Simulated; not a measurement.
A first try at vertical spin-state energies of CH₂FNSSi, SMILES F[SiH]1N=C1S, using the Python package of the program (0.2.0).

Script `spin_ch2fnssi.py`:
```python
"""Gap between spin states of CH2FNSSi at one geometry."""

import dft

GEOMETRY = """
F    -2.32330    0.27160    0.15690
Si   -0.91350    0.35590    0.79170
N     0.19660    0.79120   -0.67620
C     0.43030   -0.33570   -0.12200
S     1.37690   -1.62890   -0.44120
H    -0.72220    1.52640    1.71090
H     2.01660   -1.04860   -1.46570
"""


def main() -> None:
    ch2fnssi = dft.Crystal.molecule()
    for line in GEOMETRY.strip().splitlines():
        symbol, *xyz = line.split()
        ch2fnssi = ch2fnssi.atom(symbol, [float(v) for v in xyz])

    calculation = ch2fnssi.calculation().functional("r2scan0")
    found = {}
    for unpaired in [0, 2]:
        rep = calculation.spin("collinear", total=unpaired).run(threads=1).report
        s = unpaired / 2
        found[unpaired] = rep["free_energy_ev"]
        print(f"2S+1 = {unpaired + 1}: E = {found[unpaired]:.5f} eV, <S^2> = {abs(rep['mean_field']['state']['spin_squared']):.3f} (pure state {s * (s + 1):.2f})")
    lowest = min(found, key=found.get)
    for unpaired, e in found.items():
        print(f"multiplicity {unpaired + 1}: {(e - found[lowest]):.3f} eV above the lowest")


if __name__ == "__main__":
    main()
```

```console
$ python spin_ch2fnssi.py
Traceback (most recent call last):
  File "spin_ch2fnssi.py", line 35, in <module>
    main()
    ~~~~^^
  File "spin_ch2fnssi.py", line 25, in main
    rep = calculation.spin("collinear", total=unpaired).run(threads=1).report
          ~~~~~~~~~~~~~~~~~~~~~~~~~~~~~~~~~~~~~~~~~~~~~~~~~^^^^^^^^^^^
  ...
dft.RefusalError: crystal.periodic: [false, false, false] — plane waves serve no molecule in free space; run it in a periodic box (the manual's SCF settings, § Molecules in a box). Leave crystal.periodic out and type crystal.lattice, kpoints, scf.occupations.method, an open shell's moments and, for an ion, output.charged_corrections. Or set basis.gaussian
```
(Library frames cut from the traceback.)

Why does it end like this?

The fault: no basis is stated. The correction:

Script `spin_ch2fnssi.py`:
```python
"""Gap between spin states of CH2FNSSi at one geometry."""

import dft

GEOMETRY = """
F    -2.32330    0.27160    0.15690
Si   -0.91350    0.35590    0.79170
N     0.19660    0.79120   -0.67620
C     0.43030   -0.33570   -0.12200
S     1.37690   -1.62890   -0.44120
H    -0.72220    1.52640    1.71090
H     2.01660   -1.04860   -1.46570
"""


def main() -> None:
    ch2fnssi = dft.Crystal.molecule()
    for line in GEOMETRY.strip().splitlines():
        symbol, *xyz = line.split()
        ch2fnssi = ch2fnssi.atom(symbol, [float(v) for v in xyz])

    calculation = (
        ch2fnssi.calculation()
        .basis(gaussian="def2-TZVP")
        .functional("r2scan0")
    )
    found = {}
    for unpaired in [0, 2]:
        rep = calculation.spin("collinear", total=unpaired).run(threads=1).report
        s = unpaired / 2
        found[unpaired] = rep["free_energy_ev"]
        print(f"2S+1 = {unpaired + 1}: E = {found[unpaired]:.5f} eV, <S^2> = {abs(rep['mean_field']['state']['spin_squared']):.3f} (pure state {s * (s + 1):.2f})")
    lowest = min(found, key=found.get)
    for unpaired, e in found.items():
        print(f"multiplicity {unpaired + 1}: {(e - found[lowest]):.3f} eV above the lowest")


if __name__ == "__main__":
    main()
```

After the fix:

```console
$ python spin_ch2fnssi.py
2S+1 = 1: E = -23986.90250 eV, <S^2> = 0.000 (pure state 0.00)
2S+1 = 3: E = -23984.16149 eV, <S^2> = 2.012 (pure state 2.00)
multiplicity 1: 0.000 eV above the lowest
multiplicity 3: 2.741 eV above the lowest
```

Total energies depend on the basis set; only differences at equal settings carry meaning. The geometry is a force-field or estimated start, not a minimum of this method, and the basis set is short of its limit. All parts are taken at fixed geometry, without zero-point energy. It ran for 51 s on 1 thread of Intel(R) Xeon(R) Platinum 8488C (Sapphire Rapids) (shared host), peak memory 0.83 GiB.

(Lines on the test bed's own set-up are left out of the output.)
